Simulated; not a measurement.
# SmB2Br: one candidate of a structure search, part 2 of 3

Aim: relax a trial structure of SmB2Br and see where it ends.

DFT PBE, scalar-relativistic, plane waves, PAW; 4f electrons in the core of a trivalent norm-conserving potential.

## Step 4: Coarse relaxation, continued

The end of the coarse run is made exact in the group found at a tolerance of 0.06 Å and reduced to its primitive cell.

The input, input.yaml:

```yaml
crystal:
  lattice:
    - [4.9209160813, 0.0, 0.0]
    - [-2.4604580406, 4.2616383363, 0.0]
    - [0.0, 0.0, 6.8187957369]
  atoms:
    - { symbol: Sm, position: [0.3333333333, 0.6666666667, 0.25] }
    - { symbol: Sm, position: [0.6666666667, 0.3333333333, 0.75] }
    - { symbol: B, position: [0.3333333333, 0.6666666667, 0.8647721074] }
    - { symbol: B, position: [0.3333333333, 0.6666666667, 0.6352278926] }
    - { symbol: B, position: [0.6666666667, 0.3333333333, 0.1352278926] }
    - { symbol: B, position: [0.6666666667, 0.3333333333, 0.3647721074] }
    - { symbol: Br, position: [0.0, 0.0, 0.0] }
    - { symbol: Br, position: [0.0, 0.0, 0.5] }
basis:
  ecutwfc: 690
kpoints:
  mp_grid: { grid: [6, 6, 4] }
hamiltonian:
  xc: pbe
  pseudopotentials:
    kind: paw
    paw: { Sm: "pseudopotentials/pbe/nc/lanthanide_3plus/Sm.nc.paw" }
scf:
  occupations: { method: gaussian, width: 0.1 }
  lower_state_search: "off"
output:
  forces: true
  stress: true
  eigenvalues: true
relax:
  adjacent_minimum: "off"
  f_tol: 0.04
  max_steps: 70
  cell: { stress_tol: 0.4 }
```

The run is started by

```
$ dft run input.yaml --threads 1 --pin off --max-ram 2560MiB --backend cpu --events-out ev --progress --plain --runs-dir out
```

Standard output:

```text
Warning: RAYON_NUM_THREADS=1 ignored (pool sized by the plan → 1); use --threads N
Sm: read from a norm-conserving record beside PAW files; such a site has no one-centre terms, and under a hybrid no exact exchange with its core (scaled_semilocal), whatever hamiltonian.pseudopotentials.frozen_core_exchange says
Engine: dft, x86_64-unknown-linux-gnu
Pseudopotentials: kind: paw
Pseudopotential: Sm, nc, valence charge 11, recommended cutoff 680.284656 eV (normal), <dir>
Pseudopotential: B, paw, valence charge 3, recommended cutoff 420 eV (normal), B.paw
Pseudopotential: Br, paw, valence charge 7, recommended cutoff 420 eV (normal), Br.paw
Functional definition: PBE
  parameter kappa = 0.804
  parameter beta = 0.06672455060314922
  exchange = pbe_x(kappa = kappa, mu = beta*pi^2/3)
  correlation = pbe_c(beta = beta)
Crystal: 8 atoms, lattice volume = 142.998 Å³
Basis set: ecut = 690 eV, 5909 PW (Γ), exchange–correlation on 90×90×120 points (8 copies of the dense FFT grid, shifted against one another)
Bands: 32, of which v1, the nominal top of the filled ones, is band 24 counted from 1 (23 counted from 0)
Symmetry: 24 space group operations
Space group: P63/mmc (ITA 194), of the structure as read, at distance tolerance 5.2e-5 Å
k-points: 21 of 144
Non-local potential: Sm, projectors of the file, l = 0: 2, l = 1: 2, l = 2: 2, l = 3: 1
Non-local potential: B, projectors of the file, l = 0: 2, l = 1: 2, l = 2: 1
Non-local potential: Br, projectors of the file, l = 0: 2, l = 1: 2, l = 2: 2
PAW form: soft (Blöchl's): semilocal exchange-correlation on the pseudo side does not see the compensation charge
PAW one-centre angular grid: B, 110 points (default); XC on 64 Gauss nodes
PAW one-centre angular grid: Br, 110 points (default); XC on 64 Gauss nodes
Initial density: superposition of atomic densities (chi_scale 0.1, normalization cell, long waves kept (reshape's long-wave potential 0.00 eV rms))
Initial wavefunctions: pseudopotential atomic-orbital guess
Functional: x = pbe(κ = 0.804, μ = 0.2195149727645171), c = pbe(β = 0.06672455060314922)
SCF iter   1: F=—  HF=-8379.478904 eV  |F-HF|=—  |Δ(HF+E_count)|=         —  Δρ=1.22e-1  dr2=6.33e1  ethr=3.10e-3  ⟨swp⟩=6.8  Hψ=3223  notcnv=0
preconditioner: auto → Kerker (q_TF=auto, 2.274 Å⁻¹)  [metal: Δε(μ)=0.028 eV  Ē_g=7.030 eV  σ=0.100 eV  W_gap=0.15  n_scr=22 (ndim 8)  ℏωp=17.6 eV  f_vac=0.000  D(μ)=6.85/eV (n_scr^D=54)]
SCF iter   2: F=—  HF=-8370.496240 eV  |F-HF|=—  |Δ(HF+E_count)|=    8.98e0  Δρ=6.18e-2  dr2=1.71e1  ethr=3.10e-3  ⟨swp⟩=3.1  Hψ=1456  notcnv=0  defer=46
SCF iter   3: F=—  HF=-8367.136232 eV  |F-HF|=—  |Δ(HF+E_count)|=    3.36e0  Δρ=1.14e-2  dr2=3.77e-1  ethr=3.10e-3  ⟨swp⟩=4.0  Hψ=1543  notcnv=0  defer=43
SCF iter   4: F=—  HF=-8367.041498 eV  |F-HF|=—  |Δ(HF+E_count)|=   9.47e-2  Δρ=4.70e-3  dr2=6.88e-2  ethr=7.86e-4  ⟨swp⟩=2.9  Hψ=1312  notcnv=0  defer=37
SCF iter   5: F=—  HF=-8367.023198 eV  |F-HF|=—  |Δ(HF+E_count)|=   1.83e-2  Δρ=8.90e-4  dr2=1.51e-3  ethr=1.43e-4  ⟨swp⟩=2.2  Hψ=991  notcnv=0  defer=37
SCF iter   6: F=—  HF=-8367.023449 eV  |F-HF|=—  |Δ(HF+E_count)|=   2.51e-4  Δρ=2.03e-4  dr2=8.56e-5  ethr=3.14e-6  ⟨swp⟩=2.3  Hψ=1122  notcnv=0  defer=37
SCF iter   7: F=—  HF=-8367.023394 eV  |F-HF|=—  |Δ(HF+E_count)|=   5.49e-5  Δρ=4.99e-5  dr2=3.95e-6  ethr=1.78e-7  ⟨swp⟩=2.1  Hψ=993  notcnv=0  defer=38
SCF iter   8: F=—  HF=-8367.023395 eV  |F-HF|=—  |Δ(HF+E_count)|=   1.41e-6  Δρ=8.97e-6  dr2=1.23e-7  ethr=8.23e-9  ⟨swp⟩=2.2  Hψ=1062  notcnv=0  defer=38
SCF iter   9: F=-8367.023395 eV  HF=-8367.023395 eV  |F-HF|=1.64e-11  |Δ(HF+E_count)|=   4.34e-8  Δρ=1.55e-6  dr2=3.34e-9  ethr=2.08e-10  ⟨swp⟩=13.9  Hψ=4002  notcnv=0
SCF 1 converged in 9 iterations: F = -8367.023395 eV  dr2 = 3.34e-9
relax step   1: F+E_penalty+E_count = -8367.02339516 eV  Δ(F+E_penalty+E_count) = +0.000e0 eV  max|allowed force component| = 2.381e-1 eV/Å  Δτ_max = 0.0000 Å  P = -0.131 GPa  Ω = 142.998 Å³  (9 SCF iters, dr2 threshold 1.00e-7 eV, accepted)
Crystal: 8 atoms, lattice volume = 142.524 Å³
Basis set: ecut = 690 eV, 5861 PW (Γ), exchange–correlation on 90×90×120 points (8 copies of the dense FFT grid, shifted against one another)
Initial density: handed on by an earlier stage of this run
Initial wavefunctions: those handed on with the density
iter 1 solved again at ethr=9.39e-5 eV; its pass at ethr=3.10e-3 eV (dr2=4.51e-2 eV) is discarded
SCF iter   1: F=—  HF=-8367.045093 eV  |F-HF|=—  |Δ(HF+E_count)|=         —  Δρ=3.97e-3  dr2=4.40e-2  ethr=9.39e-5  ⟨swp⟩=2.2  Hψ=3915  notcnv=0
preconditioner: auto → Kerker (q_TF=auto, 2.276 Å⁻¹)  [metal: Δε(μ)=0.028 eV  Ē_g=11.644 eV  σ=0.100 eV  W_gap=0.16  n_scr=22 (ndim 8)  ℏωp=20.6 eV  f_vac=0.000  D(μ)=8.79/eV (n_scr^D=96)]
SCF iter   2: F=—  HF=-8367.036180 eV  |F-HF|=—  |Δ(HF+E_count)|=   8.91e-3  Δρ=2.08e-3  dr2=1.33e-2  ethr=9.17e-5  ⟨swp⟩=1.4  Hψ=692  notcnv=0
SCF iter   3: F=—  HF=-8367.032387 eV  |F-HF|=—  |Δ(HF+E_count)|=   3.79e-3  Δρ=3.65e-4  dr2=2.39e-4  ethr=2.77e-5  ⟨swp⟩=2.1  Hψ=1041  notcnv=0
SCF iter   4: F=—  HF=-8367.032297 eV  |F-HF|=—  |Δ(HF+E_count)|=   9.01e-5  Δρ=5.50e-5  dr2=6.98e-6  ethr=4.98e-7  ⟨swp⟩=2.5  Hψ=1122  notcnv=0
iter 5 did not close the SCF: its close was put off for the readings that it lacked (scf_convergence_deferred on its scf_iter line)
SCF iter   5: F=-8367.032298 eV  HF=-8367.032297 eV  |F-HF|=6.70e-8  |Δ(HF+E_count)|=   7.03e-7  Δρ=1.31e-5  dr2=2.10e-7  ethr=1.45e-8  ⟨swp⟩=2.4  Hψ=1102  notcnv=0
SCF iter   6: F=-8367.032298 eV  HF=-8367.032298 eV  |F-HF|=1.30e-9  |Δ(HF+E_count)|=   1.03e-7  Δρ=1.56e-6  dr2=2.75e-9  ethr=4.38e-10  ⟨swp⟩=5.6  Hψ=3432  notcnv=0
SCF 2 converged in 6 iterations: F = -8367.032298 eV  dr2 = 2.75e-9
relax step   2: F+E_penalty+E_count = -8367.03229757 eV  Δ(F+E_penalty+E_count) = -8.902e-3 eV  max|allowed force component| = 1.265e-1 eV/Å  Δτ_max = 0.0142 Å  P = -0.148 GPa  Ω = 142.524 Å³  energy of the carried Pulay correction = +8.074e-6 eV  (6 SCF iters, dr2 threshold 8.00e-7 eV, accepted)
Crystal: 8 atoms, lattice volume = 142.731 Å³
iter 1 solved again at ethr=2.17e-6 eV; its pass at ethr=3.10e-3 eV (dr2=1.04e-3 eV) is discarded
SCF iter   1: F=—  HF=-8367.035386 eV  |F-HF|=—  |Δ(HF+E_count)|=         —  Δρ=8.80e-4  dr2=1.23e-3  ethr=2.17e-6  ⟨swp⟩=3.0  Hψ=4066  notcnv=0
preconditioner: auto → Kerker (q_TF=auto, 2.275 Å⁻¹)  [metal: Δε(μ)=0.021 eV  Ē_g=11.642 eV  σ=0.100 eV  W_gap=0.12  n_scr=22 (ndim 8)  ℏωp=20.6 eV  f_vac=0.000  D(μ)=9.13/eV (n_scr^D=96)]
SCF iter   2: F=—  HF=-8367.035126 eV  |F-HF|=—  |Δ(HF+E_count)|=   2.60e-4  Δρ=4.78e-4  dr2=3.89e-4  ethr=2.17e-6  ⟨swp⟩=1.1  Hψ=689  notcnv=0
SCF iter   3: F=—  HF=-8367.034957 eV  |F-HF|=—  |Δ(HF+E_count)|=   1.69e-4  Δρ=7.44e-5  dr2=9.51e-6  ethr=8.11e-7  ⟨swp⟩=2.1  Hψ=980  notcnv=0
iter 4 did not close the SCF: its close was put off for the readings that it lacked (scf_convergence_deferred on its scf_iter line)
SCF iter   4: F=-8367.034956 eV  HF=-8367.034956 eV  |F-HF|=5.11e-7  |Δ(HF+E_count)|=   6.22e-7  Δρ=1.77e-5  dr2=7.67e-7  ethr=1.98e-8  ⟨swp⟩=2.2  Hψ=1111  notcnv=0
iter 5 did not close the SCF: its close was put off for the readings that it lacked (scf_convergence_deferred on its scf_iter line)
SCF iter   5: F=-8367.034956 eV  HF=-8367.034956 eV  |F-HF|=6.61e-9  |Δ(HF+E_count)|=   1.54e-7  Δρ=4.24e-6  dr2=3.43e-8  ethr=1.60e-9  ⟨swp⟩=2.4  Hψ=1097  notcnv=0
SCF iter   6: F=-8367.034956 eV  HF=-8367.034956 eV  |F-HF|=6.55e-11  |Δ(HF+E_count)|=   2.90e-9  Δρ=8.10e-7  dr2=9.61e-10  ethr=7.15e-11  ⟨swp⟩=3.9  Hψ=2651  notcnv=0
SCF 3 converged in 6 iterations: F = -8367.034956 eV  dr2 = 9.61e-10
relax step   3: F+E_penalty+E_count = -8367.03495616 eV  Δ(F+E_penalty+E_count) = -2.659e-3 eV  max|allowed force component| = 4.406e-2 eV/Å  Δτ_max = 0.0003 Å  P = +0.014 GPa  Ω = 142.731 Å³  energy of the carried Pulay correction = +4.540e-6 eV  (6 SCF iters, dr2 threshold 8.00e-7 eV, accepted)
Crystal: 8 atoms, lattice volume = 142.644 Å³
iter 1 solved again at ethr=3.83e-7 eV; its pass at ethr=3.10e-3 eV (dr2=1.84e-4 eV) is discarded
SCF iter   1: F=—  HF=-8367.035184 eV  |F-HF|=—  |Δ(HF+E_count)|=         —  Δρ=2.51e-4  dr2=1.90e-4  ethr=3.83e-7  ⟨swp⟩=1.0  Hψ=2956  notcnv=0
preconditioner: auto → Kerker (q_TF=auto, 2.275 Å⁻¹)  [metal: Δε(μ)=0.005 eV  Ē_g=11.635 eV  σ=0.100 eV  W_gap=0.03  n_scr=22 (ndim 8)  ℏωp=20.6 eV  f_vac=0.000  D(μ)=9.11/eV (n_scr^D=96)]
SCF iter   2: F=—  HF=-8367.035143 eV  |F-HF|=—  |Δ(HF+E_count)|=   4.14e-5  Δρ=1.22e-4  dr2=4.83e-5  ethr=3.83e-7  ⟨swp⟩=1.5  Hψ=750  notcnv=0
SCF iter   3: F=—  HF=-8367.035055 eV  |F-HF|=—  |Δ(HF+E_count)|=   8.81e-5  Δρ=1.92e-5  dr2=5.51e-7  ethr=1.01e-7  ⟨swp⟩=2.0  Hψ=1065  notcnv=0
iter 4 did not close the SCF: its close was put off for the readings that it lacked (scf_convergence_deferred on its scf_iter line)
SCF iter   4: F=-8367.035055 eV  HF=-8367.035055 eV  |F-HF|=4.17e-8  |Δ(HF+E_count)|=   7.62e-8  Δρ=4.86e-6  dr2=8.16e-8  ethr=1.15e-9  ⟨swp⟩=2.6  Hψ=1110  notcnv=0
iter 5 did not close the SCF: its close was put off for the readings that it lacked (scf_convergence_deferred on its scf_iter line)
SCF iter   5: F=-8367.035055 eV  HF=-8367.035055 eV  |F-HF|=6.18e-10  |Δ(HF+E_count)|=   1.20e-8  Δρ=1.26e-6  dr2=3.96e-9  ethr=1.70e-10  ⟨swp⟩=2.3  Hψ=1040  notcnv=0
SCF iter   6: F=-8367.035055 eV  HF=-8367.035055 eV  |F-HF|=3.46e-11  |Δ(HF+E_count)|=  1.56e-10  Δρ=3.38e-7  dr2=2.46e-10  ethr=8.24e-12  ⟨swp⟩=2.9  Hψ=2277  notcnv=0
SCF 4 converged in 6 iterations: F = -8367.035055 eV  dr2 = 2.46e-10
relax step   4: F+E_penalty+E_count = -8367.03505488 eV  Δ(F+E_penalty+E_count) = -9.872e-5 eV  max|allowed force component| = 2.847e-3 eV/Å  Δτ_max = 0.0012 Å  P = +0.012 GPa  Ω = 142.644 Å³  energy of the carried Pulay correction = +6.028e-6 eV  (6 SCF iters, dr2 threshold 1.21e-7 eV, accepted)
Initial wavefunctions: pseudopotential atomic-orbital guess (no wavefunctions were taken with the density)
iter 1 solved again at ethr=2.01e-7 eV; its pass at ethr=3.10e-3 eV (dr2=9.65e-5 eV) is discarded
SCF iter   1: F=—  HF=-8367.035124 eV  |F-HF|=—  |Δ(HF+E_count)|=         —  Δρ=4.90e-6  dr2=2.46e-9  ethr=2.01e-7  ⟨swp⟩=5.0  Hψ=5417  notcnv=0
eigensolver tolerance schedule: the retry pair's looser diagonalisation over-reported the residual by 39256.20 of it (diagonalisation noise at an unbounded share of the residual, at the tolerance the schedule requests for it); recorded, not acted on — ethr = c·dr2/N_el stays at c = 1.0e-1
preconditioner: auto → Kerker (q_TF=auto, 2.275 Å⁻¹)  [metal: Δε(μ)=0.007 eV  Ē_g=11.636 eV  σ=0.100 eV  W_gap=0.04  n_scr=22 (ndim 8)  ℏωp=20.6 eV  f_vac=0.000  D(μ)=9.11/eV (n_scr^D=96)]
SCF iter   2: F=—  HF=-8367.035058 eV  |F-HF|=—  |Δ(HF+E_count)|=   6.66e-5  Δρ=2.60e-6  dr2=7.14e-10  ethr=5.12e-12  ⟨swp⟩=4.9  Hψ=2204  notcnv=0
iter 3 did not close the SCF: its close was put off for the readings that it lacked (scf_convergence_deferred on its scf_iter line)
SCF iter   3: F=-8367.035058 eV  HF=-8367.035058 eV  |F-HF|=5.86e-10  |Δ(HF+E_count)|=   1.06e-8  Δρ=6.24e-7  dr2=7.23e-11  ethr=1.49e-12  ⟨swp⟩=2.2  Hψ=1168  notcnv=0
iter 4 did not close the SCF: its close was put off for the readings that it lacked (scf_convergence_deferred on its scf_iter line)
SCF iter   4: F=-8367.035058 eV  HF=-8367.035058 eV  |F-HF|=5.46e-12  |Δ(HF+E_count)|=  6.06e-10  Δρ=7.26e-8  dr2=1.07e-11  ethr=1.00e-12  ⟨swp⟩=1.6  Hψ=746  notcnv=0
iter 5 did not close the SCF: its close was put off for the readings that it lacked (scf_convergence_deferred on its scf_iter line)
SCF iter   5: F=-8367.035058 eV  HF=-8367.035058 eV  |F-HF|=1.82e-12  |Δ(HF+E_count)|=  1.82e-12  Δρ=1.22e-8  dr2=3.63e-13  ethr=1.00e-12  ⟨swp⟩=1.8  Hψ=695  notcnv=0
iter 6 did not close the SCF: its close was put off for the readings that it lacked (scf_convergence_deferred on its scf_iter line)
SCF iter   6: F=-8367.035058 eV  HF=-8367.035058 eV  |F-HF|=3.64e-12  |Δ(HF+E_count)|=    0.00e0  Δρ=3.48e-9  dr2=1.27e-14  ethr=1.00e-12  ⟨swp⟩=1.6  Hψ=700  notcnv=0
SCF iter   7: F=-8367.035058 eV  HF=-8367.035058 eV  |F-HF|=5.46e-12  |Δ(HF+E_count)|=  5.46e-12  Δρ=1.37e-9  dr2=3.24e-15  ethr=1.00e-12  ⟨swp⟩=2.8  Hψ=1831  notcnv=0
SCF 5 converged in 7 iterations: F = -8367.035058 eV  dr2 = 3.24e-15
relax step   5: F+E_penalty+E_count = -8367.03505787 eV  Δ(F+E_penalty+E_count) = -2.985e-6 eV  max|allowed force component| = 2.852e-3 eV/Å  Δτ_max = 0.0000 Å  P = +0.013 GPa  Ω = 142.644 Å³  stress off target by 1.63e-2 GPa  SCF on the basis re-selected at this cell (its energy is not comparable with the rows above)  (7 SCF iters)
basis re-selected at this cell: Δ(F+E_penalty+E_count) = -2.985e-6 eV, ΔP = +0.000 GPa vs the last step (what re-selecting the basis moved, of the pressure what is left beyond the Pulay correction that the steps carried, after the strain that the cell walked since its last selection, with what the two solves' SCF thresholds leave and, on support functions, any second-order correction that the steps lacked; it is no measure of the basis error at this ecutwfc). This SCF's stress stands 1.63e-2 GPa from its target on what of the cell is left free (relax.cell.stress_tol is 4.00e-1 GPa) and its largest allowed force component is 2.85e-3 eV/Å (relax.f_tol is 4.00e-2 eV/Å): within both
SCF converged after 7 iterations
Free energy (F): -8367.035058 eV
Harris-Foulkes:  -8367.035058 eV  (|F-HF|=5.46e-12)
Internal energy: -8366.989490 eV  (E = F + TS)
E sigma→0 (E₀):  -8367.012274 eV
Entropy (-TS):   -0.045568 eV (-5.696 meV/atom)
Fermi energy:    8.788018 eV
--- Per-component energies (eV) ---
  E_band       = -141.661438
  E_kinetic    = 956.077036
  E_local      = -1252.410414  (includes V_loc(G=0)·N_el)
  E_nonlocal   = 261.200640
  E_hartree    = 325.453613
  E_xc         = -1192.537610
  E_vxc        = -722.793215  (∫ρ·V_xc dr)
  E_paw        = -4808.387594  (= ΣΔE_a)
  E_vpaw       = -34.642708  (= ΣTr[D̂ρ^β])
  E_aug_tail   = -0.000002  (compensation charges beyond the density's cutoff)
  E_ewald      = -2656.385159
  E_smearing   = -0.045568  (= −TS)
  E_closure    = -0.000000  (closes the sum)
  Σ components = -8367.035058   (vs F -8367.035058, Δ=0.00e0)
--- Forces (eV/Å), atoms counted from 1 ---
  atom   1  Sm     0.00000000    -0.00000000     0.00000000
  atom   2  Sm    -0.00000000     0.00000000     0.00000000
  atom   3  B      0.00000000     0.00000000     0.00285156
  atom   4  B     -0.00000000     0.00000000    -0.00285156
  atom   5  B     -0.00000000    -0.00000000    -0.00285156
  atom   6  B      0.00000000    -0.00000000     0.00285156
  atom   7  Br     0.00000000     0.00000000    -0.00000000
  atom   8  Br     0.00000000     0.00000000     0.00000000
  max |Σ_I F_I| component: 9.25e-17 eV/Å
--- Stress (GPa, compression-positive) ---
        0.010737       0.000000       0.000000
        0.000000       0.010737       0.000000
        0.000000       0.000000       0.016316
  P = ⅓ Tr σ = 0.0126 GPa (0.126 kbar)
--- Band table (eV; the first three rows and the last of 21) ---
  k-point 0: bands = ["-31.8444", "-31.8375", "-11.3606", "-11.2684", "-11.2684", "-11.2391", "-11.2391", "-11.1639", "-7.1585", "-6.5432", "0.5633", "0.8397", "4.0239", "4.0239", "4.4827", "4.9547", "4.9547", "5.9877", "6.3499", "6.4538", "6.7404", "6.7404", "8.4837", "8.5423", "8.7811", "8.7811", "9.1970", "9.1970", "12.8794", "12.8794", "12.9192", "13.1576"]
  k-point 1: bands = ["-31.8434", "-31.8385", "-11.3337", "-11.2641", "-11.2641", "-11.2433", "-11.2433", "-11.1948", "-7.0735", "-6.6396", "0.6718", "0.8687", "4.1020", "4.1020", "4.6321", "4.7137", "4.7137", "5.4322", "5.7394", "6.6518", "7.1081", "7.1081", "8.3827", "8.3827", "8.9360", "9.1005", "9.7419", "9.7419", "11.8190", "11.8190", "13.3041", "14.0199"]
  k-point 2: bands = ["-31.8410", "-31.8410", "-11.2662", "-11.2662", "-11.2537", "-11.2537", "-11.2537", "-11.2537", "-6.8622", "-6.8622", "0.8430", "0.8430", "4.3429", "4.3429", "4.3429", "4.3429", "4.8567", "4.8567", "5.9722", "5.9722", "7.7830", "7.7830", "7.7830", "7.7830", "9.5777", "9.5777", "10.6865", "10.6865", "10.6865", "10.6865", "14.0825", "14.0825"]
  k-point 20: bands = ["-31.8396", "-31.8396", "-11.3345", "-11.3345", "-11.3160", "-11.3160", "-11.2028", "-11.2028", "-6.7718", "-6.7718", "0.9076", "0.9076", "2.8835", "2.8835", "4.8337", "4.8337", "4.9460", "4.9460", "6.6790", "6.6790", "8.0562", "8.0562", "9.0743", "9.0743", "9.5992", "9.5992", "11.2639", "11.2639", "12.4092", "12.4092", "13.0048", "13.0048"]
--- Relaxed structure (4 steps of the walk, 4 accepted, 1 SCFs on fresh bases) ---
  F+E_penalty+E_count = -8367.03505787 eV   max|allowed force component| = 2.852e-3 eV/Å   (the final SCF, on the basis selected at the relaxed cell)
  cell:  # Å, volume = 142.6440 Å³
    - [4.890018392216961, -2.8686161822031465e-11, 0.0]
    - [-2.4450091960836366, 4.234880152647368, 0.0]
    - [0.0, 0.0, 6.8881401582745685]
  atoms:
    - { symbol: Sm, position: [0.33333333333333326, 0.6666666666666665, 0.25] }
    - { symbol: Sm, position: [0.6666666666666666, 0.33333333333333326, 0.75] }
    - { symbol: B, position: [0.33333333333333326, 0.6666666666666665, 0.8628228232602216] }
    - { symbol: B, position: [0.33333333333333326, 0.6666666666666665, 0.6371771767397783] }
    - { symbol: B, position: [0.6666666666666666, 0.33333333333333326, 0.1371771767397783] }
    - { symbol: B, position: [0.6666666666666666, 0.33333333333333326, 0.3628228232602217] }
    - { symbol: Br, position: [-7.513315586055709e-35, 1.5417145331620564e-34, -6.360080074657937e-20] }
    - { symbol: Br, position: [-1.3186457708355624e-34, -1.7182467317107253e-35, 0.5] }
```

Run time: 2.9 min. Hardware: 1 thread of AMD EPYC (Zen 3), shared host; peak memory 0.56 GiB.

Relaxation path:

```
step  energy from step 1 (eV/cell)  largest force component (eV/Å)  pressure (GPa)  volume (Å³)
   1                        0.0000                          0.2381           -0.13       143.00
   2                       -0.0089                          0.1265           -0.15       142.52
   3                       -0.0116                          0.0441            0.01       142.73
   4                       -0.0117                          0.0028            0.01       142.64
   5                       -0.0117                          0.0029            0.01       142.64
```

Step 1 is the start. Step 5 repeats the geometry before it on a plane-wave basis chosen anew for that cell, so its energy need not be comparable with the rows above.

|  | before | after | change |
| --- | --- | --- | --- |
| a (Å) | 4.921 | 4.890 | -0.6 % |
| b (Å) | 4.921 | 4.890 | -0.6 % |
| c (Å) | 6.819 | 6.888 | +1.0 % |
| volume (Å³/atom) | 17.87 | 17.83 | -0.2 % |
| shortest distance (Å) | 1.565 | 1.554 | -0.7 % |
| space group (0.01 Å) | P6_3/mmc | P6_3/mmc | same |

Forces and stress were held to the start's 24 operations: a distortion of lower symmetry was not tested.

(Part 2 of 3 ends here.)
